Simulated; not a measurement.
Working through an active-space calculation of GeH2O, SMILES [OH][GeH]

Program: the Python package of the program (0.2.0).

Notebook, run cell by cell (the value of a cell's last expression is shown):

```python
from dataclasses import dataclass

import dft
```

```python
@dataclass(frozen=True)
class Settings:
    basis_set: str = "def2-SVP"
```

```python
cfg = Settings()

system = (
    dft.Crystal.molecule()
    .atom("O", (-0.1038, -0.7995, 0.6077))
    .atom("Ge", (0.328, 0.5436, -0.5331))
    .atom("H", (0.6289, -1.3076, 0.6848))
    .atom("H", (-0.7976, 1.5032, -0.7797))
)
```

```python
job = system.calculation()
job = job.basis(gaussian=cfg.basis_set)
job = job.correlation(active_electrons=2, active_orbitals=2)
for method in [None, "sc_nevpt2"]:
    summary = (job if method is None else job.correlation(method)).run().report
    space = summary["configurations"]
    state = space["states"][0]
    print(method or "casscf", f"total {summary['free_energy_ev'] / 27.211386246:.6f} Ha, active-space state {state['energy']['hartree']:.6f} Ha, mean field {summary['reference_energy_ev'] / 27.211386246:.6f} Ha")
    print("  determinants", state["n_determinants"], " natural occupations", [round(n, 3) for n in space["natural_occupations"]])
print("effectively unpaired electrons, sum of min(n, 2 - n):", round(sum(min(n, 2 - n) for n in space["natural_occupations"]), 3))
```

    casscf total -2151.057513 Ha, active-space state -2151.057513 Ha, mean field -2151.040063 Ha
      determinants 4  natural occupations [1.932, 0.068]
    sc_nevpt2 total -2151.443402 Ha, active-space state -2151.057276 Ha, mean field -2151.040063 Ha
      determinants 4  natural occupations [1.931, 0.069]
    effectively unpaired electrons, sum of min(n, 2 - n): 0.138

Caveats:
- Total energies depend on the basis set; only differences at equal settings carry meaning.
- The geometry is a force-field or estimated start, not a minimum of this method, and the basis set is short of its limit. The active space starts as a window about the frontier orbitals and is then optimised, not chosen by chemistry.
- Finished in 2.6 s on 1 thread of Arm Neoverse V2 (shared host), peak memory 0.17 GiB.
